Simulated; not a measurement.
# BeAlS3: from a guess to a relaxed structure, part 2 of 2

The task: take a trial cell of BeAlS3 to zero force and stress.

DFT PBE, scalar-relativistic, plane waves, PAW. The steps go on from the part before.

**4. Relaxation on the finer mesh**

The end of the coarse run is made exact in the group found at a tolerance of 0.06 Å and reduced to its primitive cell.

File input.yaml:

```yaml
crystal:
  lattice:
    - [5.2371785658, 0.0, 0.0]
    - [-2.6185892829, 4.5355296822, 0.0]
    - [0.0, 0.0, 4.6857476198]
  atoms:
    - { symbol: Be, position: [0.0, 0.0, 0.5] }
    - { symbol: Al, position: [0.0, 0.0, 0.0] }
    - { symbol: S, position: [0.5, 0.0, 0.0] }
    - { symbol: S, position: [0.0, 0.5, 0.0] }
    - { symbol: S, position: [0.5, 0.5, 0.0] }
basis:
  ecutwfc: 420
kpoints:
  mp_grid: { grid: [12, 12, 8] }
hamiltonian:
  xc: pbe
scf:
  occupations: { method: gaussian, width: 0.1 }
output:
  forces: true
  stress: true
  eigenvalues: true
relax:
  adjacent_minimum: "off"
  f_tol: 0.01
  max_steps: 80
  cell: { stress_tol: 0.05 }
```

Launch:

```sh
> dft run input.yaml --threads 1 --pin off --max-ram 2560MiB --backend cpu --events-out ev --progress --plain --runs-dir out
```

What it wrote, shortened:

```text
Warning: RAYON_NUM_THREADS=1 ignored (pool sized by the plan → 1); use --threads N
[...]
Pseudopotentials: kind: paw
Pseudopotential: Be, paw, valence charge 2, recommended cutoff 420 eV (normal), Be.paw
Pseudopotential: Al, paw, valence charge 3, recommended cutoff 420 eV (normal), Al.paw
Pseudopotential: S, paw, valence charge 6, recommended cutoff 420 eV (normal), S.paw
Functional definition: PBE
[...]
Crystal: 5 atoms, lattice volume = 111.302 Å³
Basis set: ecut = 420 eV, 2169 PW (Γ), exchange–correlation on 72×72×64 points (8 copies of the dense FFT grid, shifted against one another)
Bands: 17, of which v1, the nominal top of the filled ones, is band 12 counted from 1 (11 counted from 0)
Symmetry: 24 space group operations
Space group: P6/mmm (ITA 191), of the structure as read, at distance tolerance 4.8e-5 Å
k-points: 95 of 1152
[...]
        0.000000       0.000000       0.000631
  P = ⅓ Tr σ = 0.0010 GPa (0.010 kbar)
--- Band table (eV; the first three rows and the last of 95) ---
  k-point 0: bands = ["-11.3235", "-7.2872", "-7.2872", "-3.0471", "-2.1340", "-2.1340", "-0.3098", "-0.2656", "3.3116", "3.3116", "4.5269", "5.0751", "5.3693", "6.6851", "6.6851", "7.8308", "7.8308"]
[...]
--- Relaxed structure (3 steps of the walk, 3 accepted, 1 SCFs on fresh bases) ---
  F+E_penalty+E_count = -3332.76941843 eV   max|allowed force component| = 1.394e-30 eV/Å   (the final SCF, on the basis selected at the relaxed cell)
  cell:  # Å, volume = 111.0811 Å³
    - [5.226330314960426, 0.0, 0.0]
    - [-2.613165157480213, 4.5261348213244545, 0.0]
    - [0.0, 0.0, 4.695868481707866]
  atoms:
    - { symbol: Be, position: [1.2821133457370202e-37, -3.566675241518793e-37, 0.4999999999999999] }
    - { symbol: Al, position: [5.7168831656028125e-37, 5.312216558095933e-37, 0.0] }
    - { symbol: S, position: [0.5, -3.5234794653104985e-37, 0.0] }
    - { symbol: S, position: [0.0, 0.5, 0.0] }
    - { symbol: S, position: [0.5, 0.5, 0.0] }
```

It took 51 s on 1 thread of Intel Xeon Platinum 8259CL at 2.50GHz (Skylake/Cascade Lake), shared host; peak memory 0.53 GiB.

The steps of the relaxation:

| step | E - E(step 1) (eV/cell) | largest force component (eV/Å) | pressure (GPa) | volume (Å³) |
| --- | --- | --- | --- | --- |
| 1 | 0.0000 | 0.0000 | -0.18 | 111.30 |
| 2 | -0.0006 | 0.0000 | -0.05 | 111.13 |
| 3 | -0.0007 | 0.0000 | 0.00 | 111.08 |
| 4 | -0.0006 | 0.0000 | 0.00 | 111.08 |

Step 1 is the start. Step 4 repeats the geometry before it on a plane-wave basis chosen anew for that cell, so its energy need not be comparable with the rows above.

|  | before | after | change |
| --- | --- | --- | --- |
| a (Å) | 5.237 | 5.226 | -0.2 % |
| b (Å) | 5.237 | 5.226 | -0.2 % |
| c (Å) | 4.686 | 4.696 | +0.2 % |
| volume (Å³/atom) | 22.26 | 22.22 | -0.2 % |
| shortest distance (Å) | 2.343 | 2.348 | +0.2 % |
| space group (0.01 Å) | P6/mmm | P6/mmm | same |

Forces and stress were held to the start's 24 operations: a distortion of lower symmetry was not tested.

**5. Changing settings: mixing.algorithm msr1, mixing.beta 0.9**

File input.yaml:

```yaml
crystal:
  lattice:
    - [5.226330315, 0.0, 0.0]
    - [-2.6131651575, 4.5261348213, 0.0]
    - [0.0, 0.0, 4.6958684817]
  atoms:
    - { symbol: Be, position: [0.0, 0.0, 0.5] }
    - { symbol: Al, position: [0.0, 0.0, 0.0] }
    - { symbol: S, position: [0.5, 0.0, 0.0] }
    - { symbol: S, position: [0.0, 0.5, 0.0] }
    - { symbol: S, position: [0.5, 0.5, 0.0] }
basis:
  ecutwfc: 420
kpoints:
  mp_grid: { grid: [12, 12, 8] }
hamiltonian:
  xc: pbe
scf:
  occupations: { method: gaussian, width: 0.1 }
  mixing: { algorithm: msr1, beta: 0.9 }
output:
  forces: true
  eigenvalues: true
  stress: true
```

Launch:

```sh
> dft run input.yaml --threads 1 --pin off --max-ram 2560MiB --backend cpu --events-out ev --progress --plain --runs-dir out
```

What it wrote, shortened:

```text
Warning: RAYON_NUM_THREADS=1 ignored (pool sized by the plan → 1); use --threads N
[...]
[... 5 set-up lines as earlier in the session ...]
[...]
Crystal: 5 atoms, lattice volume = 111.081 Å³
Basis set: ecut = 420 eV, 2133 PW (Γ), exchange–correlation on 72×72×64 points (8 copies of the dense FFT grid, shifted against one another)
Bands: 17, of which v1, the nominal top of the filled ones, is band 12 counted from 1 (11 counted from 0)
[... 2 set-up lines as earlier in the session ...]
k-points: 95 of 1152
[...]
SCF converged after 6 iterations
Free energy (F): -3332.769418 eV
[...]
E sigma→0 (E₀):  -3332.764299 eV
Entropy (-TS):   -0.010239 eV (-2.048 meV/atom)
Fermi energy:    3.763516 eV
[...]
--- Forces (eV/Å), atoms counted from 1 ---
  atom   1  Be     0.00000000     0.00000000     0.00000000
  atom   2  Al    -0.00000000    -0.00000000     0.00000000
  atom   3  S     -0.00000000    -0.00000000     0.00000000
  atom   4  S      0.00000000     0.00000000     0.00000000
  atom   5  S      0.00000000    -0.00000000     0.00000000
[...]
--- Stress (GPa, compression-positive) ---
        0.001145       0.000000       0.000000
        0.000000       0.001145       0.000000
        0.000000       0.000000       0.000596
  P = ⅓ Tr σ = 0.0010 GPa (0.010 kbar)
--- Band table (eV; the first three rows and the last of 95) ---
  k-point 0: bands = ["-11.3235", "-7.2872", "-7.2872", "-3.0471", "-2.1340", "-2.1340", "-0.3098", "-0.2656", "3.3116", "3.3116", "4.5269", "5.0751", "5.3693", "6.6851", "6.6851", "7.8308", "7.8308"]
[...]
```

It took 10 s on 1 thread of Intel Xeon Platinum 8259CL at 2.50GHz (Skylake/Cascade Lake), shared host; peak memory 0.47 GiB.

```csv
run,ending,energy change,pressure (GPa),gap (eV),force (eV/Å),cycles,time
step 4,converged,0,0.0,0.00,0.00,-,51 s
variant,converged,0.0 meV/atom,0.0,0.00,0.00,6,10 s
```

The changed mixing doesn't alter the result here (within 0.5 meV/atom).

**6. Summary of results**

This closing draws on all 2 parts. Changes of volume or cell count from the first structure of part 1.

```
                              quantity                                                                       value
symmetry at the end (tolerance 0.05 Å)                                                space group P6/mmm (No. 191)
                     conventional cell  a = 5.226 Å, b = 5.226 Å, c = 4.696 Å, α = 90.00°, β = 90.00°, γ = 120.00°
                                volume                                                               22.22 Å³/atom
              energy over the elements                                                               +0.74 eV/atom
                       gap on the mesh                                                                none (metal)
```

In words: The space group P6/mmm (No. 191) is kept, and the volume per atom grows by 1.8 % from the first guess. The formation energy is positive, so the separate elements lie lower. No finished test with a distortion of lower symmetry is shown, so the end may be a saddle point. The final runs have no spin polarisation, so no magnetic state was tried and one may lie lower.
